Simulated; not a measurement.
# InH3Cl− ([InClH3]-) at 6 levels

Wanted: a comparison of 6 runs (B3LYP/STO-3G, BLYP/STO-3G, UPBE/STO-3G, UPBE0/STO-3G, UMP2/STO-3G, BCCD(T)/STO-3G) of InH3Cl− ([InClH3]-). 

The results are computed with an electronic-structure code.

6 further runs of the same task are left out: 6 that didn't finish.

### 1 The structure to begin with

InH3Cl−: 5 atoms, total charge -1, spin state singlet. SMILES: `[H][In-]([H])([H])[Cl]`. The Cl2–In1 distance was set to 3.509 Å, away from the relaxed value. At this shape a bond of the SMILES string is far longer than usual.

Bond lengths: In1–H3 1.697 Å, In1–H4 1.696 Å, In1–H5 1.697 Å. Angles: H3–In1–H4 111.9°, H3–In1–H5 112.2°, H4–In1–H5 112.2°.

### 2 The energy at B3LYP/STO-3G (run 1)

Input file molecule.yaml:

```yaml
crystal:
  periodic: [false, false, false]
  atoms:
    - symbol: In
      position_ang: [-0.009625, 0.011105, -1.345347]
    - symbol: Cl
      position_ang: [0.012800, -0.020350, 2.163640]
    - symbol: H
      position_ang: [1.613315, 0.023865, -1.840577]
    - symbol: H
      position_ang: [-0.825565, 1.421475, -1.815587]
    - symbol: H
      position_ang: [-0.820825, -1.394155, -1.840707]
basis:
  gaussian:
    orbitals: STO-3G
total_charge: -1
hamiltonian:
  xc: {name: B3LYP}
accuracy: high
```

Command:

```bash
$ dft run molecule.yaml --threads 1 --pin off --max-ram 2610MiB --events-out events.jsonl --progress --plain --runs-dir runs
```

Output:

```text
Warning: RAYON_NUM_THREADS=1 ignored (pool sized by the plan → 1); use --threads N
Functional definition: B3LYP
  name "B3LYP"
  parameter a0 = 0.2
  parameter ax = 0.72
  parameter ac = 0.81
  exchange = (1 - a0 - ax)*slater_x + ax*b88_x + a0*exact_x
  correlation = (1 - ac)*vwn_rpa_c + ac*lyp_c
694 factors; integrals over basis functions are off by at most 5.5e-9 eV
mean field evaluation 1: about -167125.0122 eV, gradient 1.6e1 eV
mean field evaluation 2: about -167123.5992 eV, gradient 2.0e1 eV
mean field evaluation 4: about -167126.3752 eV, gradient 6.5e-1 eV
mean field evaluation 8: about -167126.3225 eV, gradient 4.3e-3 eV
mean field evaluation 16: about -167126.3225 eV, gradient 8.8e-8 eV
mean field -167126.32253620 eV, -6141.7790709151 hartree, gradient 8.8e-8 eV, S^2 0.000000; 0 other end points of the search recorded, 0 dependent functions left out
reference -167126.32256762 eV, -6141.7790720700 hartree; 35, 35 occupied and 4, 4 virtual orbitals, 694 factors
Total energy: -167126.32256762 eV, -6141.7790720700 hartree
```

It took 2.3 s on 1 thread of Arm Neoverse V1, shared host; peak memory 0.13 GiB.

### 3 A single-point energy at BLYP/STO-3G (run 2)

Input file molecule.yaml:

```yaml
crystal:
  periodic: [false, false, false]
  atoms:
    - {symbol: In, position_ang: [-0.009625, 0.011105, -1.345347]}
    - {symbol: Cl, position_ang: [0.012800, -0.020350, 2.163640]}
    - {symbol: H, position_ang: [1.613315, 0.023865, -1.840577]}
    - {symbol: H, position_ang: [-0.825565, 1.421475, -1.815587]}
    - {symbol: H, position_ang: [-0.820825, -1.394155, -1.840707]}
basis:
  gaussian: {orbitals: STO-3G}
total_charge: -1
hamiltonian: {xc: {name: BLYP}}
accuracy: high
```

Command:

```bash
$ dft run molecule.yaml --threads 1 --pin off --max-ram 2610MiB --events-out events.jsonl --progress --plain --runs-dir runs
```

Output:

```text
Warning: RAYON_NUM_THREADS=1 ignored (pool sized by the plan → 1); use --threads N
Functional definition: BLYP
  name "BLYP"
  parameter beta = 0.0042
  parameter a = 0.04918
  parameter b = 0.132
  parameter c = 0.2533
  parameter d = 0.349
  exchange = b88_x(beta = beta)
  correlation = lyp_c(a = a, b = b, c = c, d = d)
694 factors; integrals over basis functions are off by at most 5.5e-9 eV
mean field evaluation 1: about -167115.2901 eV, gradient 3.8e1 eV
mean field evaluation 2: about -167099.8203 eV, gradient 4.2e1 eV
mean field evaluation 4: about -167120.6865 eV, gradient 5.1e0 eV
mean field evaluation 8: about -167120.9298 eV, gradient 6.6e-2 eV
mean field evaluation 16: about -167120.8609 eV, gradient 9.9e-6 eV
mean field -167120.86089418 eV, -6141.5783592732 hartree, gradient 2.8e-8 eV, S^2 0.000000; 0 other end points of the search recorded, 0 dependent functions left out
reference -167120.86093712 eV, -6141.5783608510 hartree; 35, 35 occupied and 4, 4 virtual orbitals, 694 factors
Total energy: -167120.86093712 eV, -6141.5783608510 hartree
```

Run time: 2.1 s. Hardware: 1 thread of Arm Neoverse V1, shared host; peak memory 0.11 GiB.

Runs 3 to 5 aren't shown in full; the table further down has their settings and results.

### 4 A single-point energy at BCCD(T)/STO-3G (run 6)

Input file in.yaml:

```yaml
crystal:
  periodic: [false, false, false]
  atoms:
    - {symbol: In, position_ang: [-0.009625, 0.011105, -1.345347]}
    - {symbol: Cl, position_ang: [0.012800, -0.020350, 2.163640]}
    - {symbol: H, position_ang: [1.613315, 0.023865, -1.840577]}
    - {symbol: H, position_ang: [-0.825565, 1.421475, -1.815587]}
    - {symbol: H, position_ang: [-0.820825, -1.394155, -1.840707]}
basis:
  gaussian:
    orbitals: STO-3G
total_charge: -1
correlation:
  method: bccd_t
  frozen_orbitals: {Cl: 5, H: 0, In: 18}
accuracy: high
scf:
  omitted_lower_state_checks: [cluster_reference, increment]
```

Command:

```bash
$ dft run in.yaml --threads 1 --pin off --max-ram 2610MiB --events-out events.jsonl --progress --plain --runs-dir runs
```

Output:

```text
Warning: RAYON_NUM_THREADS=1 ignored (pool sized by the plan → 1); use --threads N
Functional definition: HF
  name "HF"
  exchange = exact_x
  correlation = 0
these checks for a lower state are left out or cut short: cluster_reference, increment
694 factors; integrals over basis functions are off by at most 5.5e-9 eV
mean field evaluation 1: about -167052.9160 eV, gradient 8.6e0 eV
mean field evaluation 2: about -167052.9118 eV, gradient 8.5e0 eV
mean field evaluation 4: about -167053.5579 eV, gradient 2.8e-1 eV
mean field evaluation 8: about -167053.5576 eV, gradient 1.0e-3 eV
mean field -167053.55760944 eV, -6139.1050091785 hartree, gradient 1.8e-8 eV, S^2 0.000000; 0 other end points of the search recorded, 0 dependent functions left out
23 core orbitals not correlated: weight in the atoms' cores, before any rotation towards them, 1.000 or more for the frozen orbitals, at most 0.000 for the correlated occupied ones
reference -167053.55760944 eV, -6139.1050091785 hartree; 12, 12 occupied and 4, 4 virtual orbitals, 694 factors
second order -0.93225352 eV of doubles, -0.00000000 eV of singles
cycle   1  -1.20778383 eV  change   -2.8e-1 eV  update   5.3e-2
cycle   2  -1.35384192 eV  change   -1.5e-1 eV  update   2.0e-2
cycle   3  -1.37691997 eV  change   -2.3e-2 eV  update   7.4e-3
cycle   4  -1.37504487 eV  change    1.9e-3 eV  update   1.6e-3
cycle   5  -1.37490176 eV  change    1.4e-4 eV  update   4.7e-4
cycle   6  -1.37497489 eV  change   -7.3e-5 eV  update   1.6e-4
cycle   7  -1.37495463 eV  change    2.0e-5 eV  update   5.0e-5
cycle   8  -1.37493808 eV  change    1.7e-5 eV  update   1.4e-5
cycle   9  -1.37493977 eV  change   -1.7e-6 eV  update   3.2e-6
cycle  10  -1.37493960 eV  change    1.7e-7 eV  update   1.0e-6
cycle  11  -1.37493967 eV  change   -6.8e-8 eV  update   3.4e-7
cycle  12  -1.37493959 eV  change    7.8e-8 eV  update   9.2e-8
cycle  13  -1.37493957 eV  change    2.0e-8 eV  update   2.9e-8
cycle  14  -1.37493956 eV  change    1.4e-8 eV  update   1.4e-8
cycle  15  -1.37493881 eV  change    7.5e-7 eV  update   1.4e-7
cycle  16  -1.37493850 eV  change    3.1e-7 eV  update   5.1e-8
cycle  17  -1.37493845 eV  change    4.6e-8 eV  update   1.1e-8
cycle  18  -1.37493845 eV  change  -6.8e-10 eV  update   3.0e-9
cycle  19  -1.37493845 eV  change   -1.3e-9 eV  update   1.3e-9
perturbative correction -0.01190048 eV, -0.0004373345 hartree
Total energy: -167054.94444837 eV, -6139.1559745692 hartree
Checks for a lower state left out: cluster_reference, increment
```

Wall time 0.78 s (1 thread of Arm Neoverse V1, shared host); peak memory 0.097 GiB.

### 5 The series

| run | level | frozen core orbitals | energy (Eh) | wall time |
| --- | --- | --- | --- | --- |
| 1 | B3LYP/STO-3G | – | -6141.779072 | 2.3 s |
| 2 | BLYP/STO-3G | – | -6141.578361 | 2.1 s |
| 3 | UPBE/STO-3G | – | -6140.965442 | 3.9 s |
| 4 | UPBE0/STO-3G | – | -6141.363672 | 3.9 s |
| 5 | UMP2/STO-3G | 23 | -6139.139269 | 0.76 s |
| 6 | BCCD(T)/STO-3G | 23 | -6139.155975 | 0.78 s |

### 6 Outcome

| quantity | value |
| --- | --- |
| run 6: total energy | -6139.15597 Eh |
| run 6: correlation energy (23 core orbitals frozen) | -51.0 mEh |
| run 6: (T) correction | -0.44 mEh |

Totals of different functionals can't be ranked against each other. In runs 1, 2, 3, 4, 5, 6 the basis is minimal, so the values are rough. In runs 1, 2, 3, 4, 5, 6 relativity is left out where basis or elements ask for it. All runs together took 14 s, the longest 3.9 s.
